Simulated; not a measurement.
# C6H9N (2,5-dimethylpyrrole) at HF/STO-3G

Aim: the vertical ionisation energy of C6H9N (2,5-dimethylpyrrole) at HF/STO-3G, from 2 runs. 

The calculation is run with an electronic-structure code.

33 further runs of the same task are left out: 33 set aside as unsound or not needed. Runs told in other sessions of the task aren't counted.

### Step 1. The molecule

C6H9N: 16 atoms, total charge 0, spin state singlet. As SMILES, `Cc1ccc(C)[nH]1`. The coordinates come from a PBE0-D4/def2-TZVP relaxation.

Bond lengths: C1–C2 1.484 Å, C2–C3 1.371 Å, C3–C4 1.420 Å, C4–C5 1.371 Å, C5–C6 1.484 Å, C2–N7 1.370 Å, C5–N7 1.370 Å, C1–H8 1.095 Å, C1–H9 1.090 Å, C1–H10 1.095 Å, C3–H11 1.079 Å, C4–H12 1.079 Å, C6–H13 1.095 Å, C6–H14 1.090 Å, C6–H15 1.095 Å, N7–H16 1.004 Å. Some angles: C1–C2–C3 131.2°, C1–C2–N7 122.0°, C3–C2–N7 106.8°, C2–C3–C4 107.8°, C3–C4–C5 107.8°, C4–C5–C6 131.2°, C4–C5–N7 106.8°, C6–C5–N7 122.0°, C2–N7–C5 110.9°, C2–C1–H8 112.1°.

### Step 2. A single-point energy at HF/STO-3G

Contents of input.yaml:

```yaml
crystal:
  periodic: [false, false, false]
  atoms:
    - symbol: C
      position_ang: [1.373430, -0.225360, 2.126740]
    - symbol: C
      position_ang: [0.715360, -0.349780, 0.802650]
    - symbol: C
      position_ang: [0.850600, -1.286930, -0.188560]
    - symbol: C
      position_ang: [-0.020630, -0.924170, -1.249300]
    - symbol: C
      position_ang: [-0.669040, 0.226600, -0.882820]
    - symbol: C
      position_ang: [-1.681600, 1.046650, -1.592750]
    - symbol: N
      position_ang: [-0.209850, 0.559540, 0.363710]
    - symbol: H
      position_ang: [0.651700, -0.253470, 2.950000]
    - symbol: H
      position_ang: [2.069190, -1.051960, 2.270600]
    - symbol: H
      position_ang: [1.942630, 0.705800, 2.218280]
    - symbol: H
      position_ang: [1.507880, -2.142310, -0.151800]
    - symbol: H
      position_ang: [-0.160260, -1.447730, -2.182800]
    - symbol: H
      position_ang: [-1.332900, 2.069590, -1.770060]
    - symbol: H
      position_ang: [-1.901130, 0.600910, -2.562900]
    - symbol: H
      position_ang: [-2.623370, 1.110430, -1.037370]
    - symbol: H
      position_ang: [-0.512010, 1.362190, 0.886370]
basis:
  gaussian: {orbitals: STO-3G}
hamiltonian: {xc: hf}
accuracy: high
output: {orbitals: {seedname: orbitals}}
```

Launch:

```
$ dft run input.yaml --threads 1 --pin off --max-ram 3480MiB --events-out events.jsonl --progress --plain --runs-dir runs
```

Log:

```text
Warning: RAYON_NUM_THREADS=1 ignored (pool sized by the plan → 1); use --threads N
Functional definition: HF
  name "HF"
  exchange = exact_x
  correlation = 0
1000 factors; integrals over basis functions are off by at most 2.8e-9 eV
mean field evaluation 1: about -7709.9299 eV, gradient 1.9e1 eV
mean field evaluation 2: about -7710.3094 eV, gradient 1.9e1 eV
mean field evaluation 4: about -7711.6509 eV, gradient 2.5e0 eV
mean field evaluation 8: about -7711.6720 eV, gradient 1.6e-2 eV
mean field -7711.67200552 eV, -283.3987190438 hartree, gradient 7.4e-8 eV, S^2 0.000000; 0 other end points of the search recorded, 0 dependent functions left out
reference -7711.67200552 eV, -283.3987190438 hartree; 26, 26 occupied and 18, 18 virtual orbitals, 1000 factors
Total energy: -7711.67200552 eV, -283.3987190438 hartree
```

It took 0.85 s on 1 thread of Arm Neoverse V2, shared host; peak memory 0.099 GiB.

### Step 3. The doublet cation at the same level

Contents of in.yaml:

```yaml
crystal:
  periodic: [false, false, false]
  atoms:
    - {symbol: C, position_ang: [1.373430, -0.225360, 2.126740]}
    - {symbol: C, position_ang: [0.715360, -0.349780, 0.802650]}
    - {symbol: C, position_ang: [0.850600, -1.286930, -0.188560]}
    - {symbol: C, position_ang: [-0.020630, -0.924170, -1.249300]}
    - {symbol: C, position_ang: [-0.669040, 0.226600, -0.882820]}
    - {symbol: C, position_ang: [-1.681600, 1.046650, -1.592750]}
    - {symbol: "N", position_ang: [-0.209850, 0.559540, 0.363710]}
    - {symbol: H, position_ang: [0.651700, -0.253470, 2.950000]}
    - {symbol: H, position_ang: [2.069190, -1.051960, 2.270600]}
    - {symbol: H, position_ang: [1.942630, 0.705800, 2.218280]}
    - {symbol: H, position_ang: [1.507880, -2.142310, -0.151800]}
    - {symbol: H, position_ang: [-0.160260, -1.447730, -2.182800]}
    - {symbol: H, position_ang: [-1.332900, 2.069590, -1.770060]}
    - {symbol: H, position_ang: [-1.901130, 0.600910, -2.562900]}
    - {symbol: H, position_ang: [-2.623370, 1.110430, -1.037370]}
    - {symbol: H, position_ang: [-0.512010, 1.362190, 0.886370]}
basis:
  gaussian: {orbitals: STO-3G}
total_charge: 1
magnetization: {spin_polarized: true, initial_magnetization: 1}
hamiltonian: {xc: hf}
accuracy: high
output: {orbitals: {seedname: orbitals}}
```

Launch:

```
$ dft run in.yaml --threads 1 --pin off --max-ram 3480MiB --events-out events.jsonl --progress --plain --runs-dir runs
```

Log:

```text
Warning: RAYON_NUM_THREADS=1 ignored (pool sized by the plan → 1); use --threads N
Functional definition: HF
  name "HF"
  exchange = exact_x
  correlation = 0
999 factors; integrals over basis functions are off by at most 2.8e-9 eV
mean field evaluation 1: about -7705.0097 eV, gradient 1.4e1 eV
mean field evaluation 2: about -7705.3541 eV, gradient 1.3e1 eV
mean field evaluation 4: about -7706.8884 eV, gradient 1.7e0 eV
mean field evaluation 8: about -7706.9528 eV, gradient 6.6e-3 eV
mean field evaluation 16: about -7706.9528 eV, gradient 1.6e-4 eV
mean field evaluation 32: about -7706.1146 eV, gradient 5.1e0 eV
mean field evaluation 64: about -7706.9766 eV, gradient 1.2e-5 eV
mean field evaluation 96: about -7706.9528 eV, gradient 7.1e-4 eV
mean field -7706.97666595 eV, -283.2261684971 hartree, gradient 2.5e-8 eV, S^2 0.883178; 2 other end points of the search recorded, 0 dependent functions left out
reference -7706.97666595 eV, -283.2261684971 hartree; 26, 25 occupied and 18, 19 virtual orbitals, 999 factors
Total energy: -7706.97666595 eV, -283.2261684971 hartree
```

It took 5.1 s on 1 thread of Arm Neoverse V2, shared host; peak memory 0.13 GiB.

### Step 4. Results

Level: HF/STO-3G.

| quantity | value |
| --- | --- |
| singlet C6H9N: total energy | -283.39872 Eh |
| singlet C6H9N: HOMO energy | -5.84 eV |
| singlet C6H9N: LUMO energy | 8.84 eV |
| singlet C6H9N: HOMO–LUMO gap | 14.68 eV |
| doublet cation: total energy | -283.22617 Eh |
| doublet cation: HOMO energy (highest over α and β) | -13.83 eV |
| doublet cation: LUMO energy (lowest over α and β) | -3.47 eV |
| doublet cation: ⟨S²⟩ | 0.883 |
| vertical ionisation energy (to the doublet cation) | 4.695 eV |

**Reading.** The vertical ionisation energy comes to 4.70 eV (453 kJ/mol). The negative HOMO energy of the first species, 5.84 eV, lies 1.15 eV above that difference. In a minimal basis such a difference can be off by several eV, whatever the method. ⟨S²⟩ (doublet cation) is 0.88 where a pure doublet has 0.75: the reference is spin-contaminated.
